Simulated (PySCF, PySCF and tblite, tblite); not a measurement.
# C₄H₃F₂NO: a path driven as rotation about a bond, and NMR exchange

How fast is rotation about a bond in C₄H₃F₂NO (`N#C/C=C(\F)OCF`), and when do the exchanging lines merge?

Programs: PySCF 2.14.0 with density-fitted response routines of our own, and tblite 0.8.0. All values are computed, except where a source is named. Atoms count from 0 throughout.

## 1. The molecule as given

11 atoms, charge 0, multiplicity 1; geometry from: force field or distance geometry start.

Bonds of the start (Å): C1–C2 1.40, C2–C3 1.35, C2–H8 1.08, C3–F4 1.34, C3–O5 1.38, C6–F7 1.36, C6–H10 1.10, C6–H9 1.08, N0–C1 1.17, O5–C6 1.42.

## 2. GFN2-xTB relaxation, start minimum

The job: settings as JSON, then the geometry in Å.

```
{"job": {"xc": "GFN2-xTB", "basis": "xTB", "kind": "relax"}, "charge": 0, "multiplicity": 1}
N      3.704700    -0.752900     0.452100
C      2.618800    -0.407300     0.726500
C      1.331700     0.003100     1.107900
C      0.291100    -0.036300     0.248100
F      0.483000    -0.510100    -0.991400
O     -0.962800     0.374200     0.657600
C     -1.898700     0.237900    -0.398100
F     -3.086400     0.673200     0.096400
H      1.185000     0.373700     2.113400
H     -1.641100     0.861700    -1.247600
H     -2.019900    -0.814600    -0.691800
```

The run is started by

```bash
OMP_NUM_THREADS=1 python ens_run.py task.json out
```

This one command runs the whole study; its stages follow in the order run.

Standard output:

```text
step      E/eV     max force
  0    -720.32344    3.046
  1    -720.18654   10.145
  2    -720.46621    0.877
  3    -720.48342    0.716
  4    -720.49347    0.218
  5    -720.49861    0.258
  6    -720.50238    0.169
  7    -720.50533    0.108
  8    -720.50627    0.098
  9    -720.50694    0.083
 10    -720.50767    0.089
 11    -720.50835    0.083
 12    -720.50880    0.049
 13    -720.50912    0.046
 14    -720.50943    0.052
 15    -720.50970    0.050
 16    -720.50988    0.042
 17    -720.51001    0.037
 18    -720.51010    0.036
 19    -720.51018    0.025
 20    -720.51023    0.020
 21    -720.51029    0.023
 22    -720.51038    0.030
 23    -720.51051    0.042
 24    -720.51065    0.038
 25    -720.51074    0.025
 26    -720.51080    0.022
 27    -720.51086    0.027
 28    -720.51090    0.023
 29    -720.51094    0.017
 30    -720.51096    0.015
 31    -720.51099    0.015
 32    -720.51101    0.016
 33    -720.51104    0.013
 34    -720.51105    0.009
 35    -720.51106    0.007
 36    -720.51106    0.008
 37    -720.51107    0.005
 38    -720.51107    0.003
 39    -720.51107    0.002
```

Relaxing gained 0.188 eV and moved the atoms by 0.05 Å on average (rms).

## 3. Relaxed scan, rotation

The job: settings as JSON, then the geometry in Å.

```
{"job": {"xc": "GFN2-xTB", "basis": "xTB", "coordinate": [["t", [2, 3, 5, 6], 0.5], ["t", [4, 3, 5, 6], 0.5]], "kind": "drive"}, "charge": 0, "multiplicity": 1}
N      3.709318    -0.737260     0.495665
C      2.643273    -0.408213     0.757483
C      1.347778     0.003299     1.109464
C      0.317376    -0.047673     0.260704
F      0.455545    -0.499399    -0.994732
O     -0.917869     0.337227     0.574430
C     -1.917501     0.235104    -0.408003
F     -3.049645     0.683643     0.160149
H      1.191825     0.374013     2.109474
H     -1.695768     0.872237    -1.278096
H     -2.078909    -0.810309    -0.713405
```

Standard output:

```text
point  coordinate     E/eV
  0    104.800     -720.50247
  1    119.700     -720.47675
  2    134.700     -720.58183
  3    149.600     -720.54927
  4    164.600     -720.50848
  5    179.800     -720.47963
  6    195.000     -720.47228
  7    210.200     -720.48845
  8    225.200     -720.51731
  9    240.200     -720.54888
 10    255.000     -720.56592
 11    269.800     -720.56042
```

The highest point is number 6, 0.7 kcal/mol above the first.

## 4. Nudged elastic band, leg 1

The job, as its differences from that of step 3:

```diff
@@ -1,2 +1,2 @@
-{"job": {"xc": "GFN2-xTB", "basis": "xTB", "coordinate": [["t", [2, 3, 5, 6], 0.5], ["t", [4, 3, 5, 6], 0.5]], "kind": "drive"}, "charge": 0, "multiplicity": 1}
+{"job": {"xc": "GFN2-xTB", "basis": "xTB", "kind": "neb"}, "charge": 0, "multiplicity": 1}
 N      3.709318    -0.737260     0.495665
```

Standard output:

```text
image   E - E0 / eV
  0       0.0000
  1       0.0179
  2       0.0562
  3       0.0184
  4      -0.0470
  5      -0.0807
  6      -0.0944
```

Hardware: 1 thread of Arm Neoverse V1, shared host.

The highest point is number 2, 1.3 kcal/mol above the first.

## 5. Saddle search, leg 1

The job: settings as JSON, then the geometry in Å.

```
{"job": {"xc": "GFN2-xTB", "basis": "xTB", "kind": "saddle"}, "charge": 0, "multiplicity": 1}
N      3.624672    -0.975521     0.475250
C      2.581082    -0.533516     0.641062
C      1.300446    -0.009180     0.883671
C      0.391387     0.175568    -0.075121
F      0.618223    -0.180709    -1.351455
O     -0.798431     0.738912     0.125531
C     -1.905027     0.217121    -0.569022
F     -2.984900     0.477827     0.193012
H      1.050292     0.254478     1.898986
H     -2.049322     0.709709    -1.541454
H     -1.828423    -0.874688    -0.680460
```

Standard output:

```text
step      E/eV     max force
  0    -720.45490   0.0488
  1    -720.47519   0.0979
  2    -720.46116   0.0539
  3    -720.46744   0.0531
  4    -720.47765   0.0614
  5    -720.48595   0.0531
  6    -720.49447   0.0696
  7    -720.50028   0.1379
  8    -720.49766   0.0335
  9    -720.50077   0.0397
 10    -720.50375   0.0333
 11    -720.50723   0.0382
 12    -720.50868   0.0754
 13    -720.50816   0.0104
 14    -720.50886   0.0149
 15    -720.50910   0.0182
 16    -720.50912   0.0000
lowest wavenumbers (cm-1): -40.0 72.4 101.0 142.6 214.3 333.3
```

Hardware: 1 thread of Arm Neoverse V1, shared host.

Point group C1; 1 imaginary mode, 40i cm⁻¹, carried by F7, O5, C6. Steps downhill from it reached both ends.

## 6. Nudged elastic band, leg 2

The job: settings as JSON, then the geometry in Å.

```
{"job": {"xc": "GFN2-xTB", "basis": "xTB", "kind": "neb"}, "charge": 0, "multiplicity": 1}
N      3.508152    -1.191605     0.969340
C      2.543090    -0.573989     0.970992
C      1.373101     0.203301     0.999306
C      0.348987     0.000578     0.167913
F      0.359845    -0.973667    -0.745656
O     -0.745415     0.780740     0.152979
C     -1.892641     0.328352    -0.486048
F     -2.504895    -0.624039     0.271491
H      1.316479     0.997417     1.726066
H     -2.569230     1.186200    -0.555584
H     -1.693375    -0.119802    -1.469197
```

Standard output:

```text
image   E - E0 / eV
  0       0.0000
  1       0.0341
  2       0.0978
  3       0.1355
  4       0.1153
  5       0.0709
  6       0.0382
```

The highest point is number 3, 3.1 kcal/mol above the first.

## 7. Saddle search, leg 2

The job: settings as JSON, then the geometry in Å.

```
{"job": {"xc": "GFN2-xTB", "basis": "xTB", "kind": "saddle"}, "charge": 0, "multiplicity": 1}
N      3.275438    -1.254111     1.027397
C      2.297298    -0.677701     0.877134
C      1.088498     0.025417     0.716984
C      0.529536     0.229781    -0.475175
F      1.097526    -0.214645    -1.605538
O     -0.607785     0.921044    -0.713240
C     -1.816365     0.277607    -0.485442
F     -1.950254    -0.028655     0.838468
H      0.607141     0.396164     1.609649
H     -2.604434     0.990668    -0.747195
H     -1.916601    -0.665569    -1.043042
```

Standard output:

```text
step      E/eV     max force
  0    -720.46989   0.0385
  1    -720.47238   0.1155
  2    -720.47183   0.0327
  3    -720.47279   0.0677
  4    -720.47251   0.0207
  5    -720.47298   0.0169
  6    -720.47299   0.0000
lowest wavenumbers (cm-1): -62.2 76.2 118.7 137.4 232.8 361.2
```

Hardware: 1 thread of Arm Neoverse V1, shared host.

Point group C1; 1 imaginary mode, 62i cm⁻¹, carried by F4, F7, O5, C2. Steps downhill from it reached both ends.

## 8. Shieldings, start: PBE0/pcSseg-1

The job: settings as JSON, then the geometry in Å.

```
{"job": {"kind": "nmr", "xc": "PBE0", "basis": "pcSseg-1", "pop": false}, "charge": 0, "multiplicity": 1}
N      3.709318    -0.737260     0.495665
C      2.643273    -0.408213     0.757483
C      1.347778     0.003299     1.109464
C      0.317376    -0.047673     0.260704
F      0.455545    -0.499399    -0.994732
O     -0.917869     0.337227     0.574430
C     -1.917501     0.235104    -0.408003
F     -3.049645     0.683643     0.160149
H      1.191825     0.374013     2.109474
H     -1.695768     0.872237    -1.278096
H     -2.078909    -0.810309    -0.713405
```

Standard output:

```text
coarse grid: 10528 points
cycle   1  E = -483.0469565306  dE =  1.444e+00  |g| = 8.996e-01  |ddm| = 3.139e+00
cycle   2  E = -482.7025992595  dE =  3.444e-01  |g| = 1.569e+00  |ddm| = 1.762e+00
cycle   3  E = -483.1899025764  dE = -4.873e-01  |g| = 2.852e-01  |ddm| = 1.320e+00
cycle   4  E = -483.2048561827  dE = -1.495e-02  |g| = 9.920e-02  |ddm| = 2.370e-01
cycle   5  E = -483.2066967583  dE = -1.841e-03  |g| = 2.915e-02  |ddm| = 8.233e-02
cycle   6  E = -483.2068716420  dE = -1.749e-04  |g| = 8.536e-03  |ddm| = 2.694e-02
cycle   7  E = -483.2068855195  dE = -1.388e-05  |g| = 2.547e-03  |ddm| = 6.871e-03
cycle   8  E = -483.2068868814  dE = -1.362e-06  |g| = 4.558e-04  |ddm| = 1.869e-03
final grid: 106360 points
cycle   9  E = -483.2757178670  dE = -2.948e-05  |g| = 1.009e-02  |ddm| = 2.491e-02
cycle  10  E = -483.2756970223  dE =  2.084e-05  |g| = 1.500e-02  |ddm| = 1.325e-02
cycle  11  E = -483.2757356442  dE = -3.862e-05  |g| = 1.424e-03  |ddm| = 8.409e-03
cycle  12  E = -483.2757360620  dE = -4.178e-07  |g| = 4.092e-04  |ddm| = 1.221e-03
cycle  13  E = -483.2757360889  dE = -2.691e-08  |g| = 1.682e-04  |ddm| = 3.405e-04
cycle  14  E = -483.2757360932  dE = -4.288e-09  |g| = 9.404e-05  |ddm| = 1.563e-04
cycle  15  E = -483.2757360950  dE = -1.788e-09  |g| = 1.363e-05  |ddm| = 7.285e-05
cycle  16  E = -483.2757360951  dE = -3.593e-11  |g| = 3.984e-06  |ddm| = 1.122e-05
converged SCF energy = -483.2757360951

GIAO shielding tensors (ppm)
atom      isotropic    diamagn.    paramagn.     s11        s22        s33       span
  0 N      -59.271     339.495    -398.766   -230.987   -178.458    231.632    462.619
  1 C       70.646     257.713    -187.067    -44.622    -36.727    293.286    337.908
  2 C      126.623     254.304    -127.681     67.607    150.570    161.692     94.086
  3 C       11.049     250.770    -239.721    -86.182     56.896     62.432    148.614
  4 F      241.582     476.071    -234.489    150.976    281.505    292.265    141.290
  5 O      172.633     398.155    -225.522    114.366    147.040    256.493    142.127
  6 C       83.185     239.258    -156.073     64.460     75.683    109.412     44.952
  7 F      365.165     466.684    -101.518    287.248    349.096    459.152    171.905
  8 H       27.489      28.219      -0.730     23.086     29.236     30.144      7.058
  9 H       25.553      27.924      -2.370     21.002     27.218     28.440      7.437
 10 H       25.554      27.787      -2.233     21.005     27.211     28.445      7.440
```

Run time: 17 s. Hardware: 1 thread of Arm Neoverse V1, shared host; peak memory 0.71 GiB.

Key values: HOMO -7.70 eV, LUMO -1.15 eV; dipole 4.13 D.

## 9. Shieldings, saddle of leg 2: PBE0/pcSseg-1

The job: settings as JSON, then the geometry in Å.

```
{"job": {"kind": "nmr", "xc": "PBE0", "basis": "pcSseg-1", "pop": false}, "charge": 0, "multiplicity": 1}
N      3.277733    -1.265033     1.018644
C      2.297617    -0.693239     0.864592
C      1.086420     0.007595     0.710866
C      0.529397     0.247868    -0.475180
F      1.090389    -0.169646    -1.618988
O     -0.611302     0.939885    -0.696276
C     -1.811133     0.279100    -0.478789
F     -1.990538     0.048304     0.855646
H      0.599797     0.355042     1.610054
H     -2.608895     0.949852    -0.812480
H     -1.859487    -0.699728    -0.978090
```

Standard output:

```text
coarse grid: 10528 points
cycle   1  E = -483.0497960821  dE =  1.403e+00  |g| = 8.999e-01  |ddm| = 3.133e+00
cycle   2  E = -482.7028666147  dE =  3.469e-01  |g| = 1.579e+00  |ddm| = 1.718e+00
cycle   3  E = -483.1907183037  dE = -4.879e-01  |g| = 2.847e-01  |ddm| = 1.276e+00
cycle   4  E = -483.2057697416  dE = -1.505e-02  |g| = 9.603e-02  |ddm| = 2.315e-01
cycle   5  E = -483.2074700547  dE = -1.700e-03  |g| = 2.953e-02  |ddm| = 7.742e-02
cycle   6  E = -483.2076620907  dE = -1.920e-04  |g| = 8.041e-03  |ddm| = 2.752e-02
cycle   7  E = -483.2076747875  dE = -1.270e-05  |g| = 2.123e-03  |ddm| = 6.295e-03
cycle   8  E = -483.2076757612  dE = -9.737e-07  |g| = 4.095e-04  |ddm| = 1.678e-03
final grid: 106360 points
cycle   9  E = -483.2776225452  dE = -3.368e-05  |g| = 9.896e-03  |ddm| = 2.331e-02
cycle  10  E = -483.2776072190  dE =  1.533e-05  |g| = 1.390e-02  |ddm| = 1.328e-02
cycle  11  E = -483.2776395771  dE = -3.236e-05  |g| = 1.077e-03  |ddm| = 8.068e-03
cycle  12  E = -483.2776397762  dE = -1.990e-07  |g| = 4.969e-04  |ddm| = 1.090e-03
cycle  13  E = -483.2776398190  dE = -4.289e-08  |g| = 1.842e-04  |ddm| = 4.027e-04
cycle  14  E = -483.2776398252  dE = -6.179e-09  |g| = 8.199e-05  |ddm| = 1.583e-04
cycle  15  E = -483.2776398266  dE = -1.340e-09  |g| = 1.403e-05  |ddm| = 6.527e-05
cycle  16  E = -483.2776398266  dE = -4.127e-11  |g| = 4.219e-06  |ddm| = 1.149e-05
converged SCF energy = -483.2776398266

GIAO shielding tensors (ppm)
atom      isotropic    diamagn.    paramagn.     s11        s22        s33       span
  0 N      -62.986     339.117    -402.103   -224.536   -195.483    231.061    455.596
  1 C       71.015     257.801    -186.786    -43.741    -37.724    294.510    338.252
  2 C      110.708     256.486    -145.778     43.074    131.485    157.565    114.490
  3 C        7.421     248.892    -241.471    -92.533     53.286     61.511    154.044
  4 F      222.102     473.116    -251.014    126.613    260.735    278.958    152.345
  5 O      171.608     398.731    -227.123    133.978    164.670    216.175     82.197
  6 C       81.343     237.741    -156.398     61.615     79.487    102.928     41.313
  7 F      341.425     474.573    -133.148    224.061    353.529    446.684    222.623
  8 H       27.008      30.168      -3.160     22.753     28.330     29.940      7.187
  9 H       25.932      26.428      -0.496     21.686     25.742     30.369      8.683
 10 H       26.038      28.023      -1.986     21.760     26.621     29.732      7.971
```

It took 15 s on 1 thread of Arm Neoverse V1, shared host; peak memory 0.73 GiB.

This run: HOMO -8.22 eV, LUMO -1.54 eV; dipole 4.95 D.

[end of part 1 of 2]
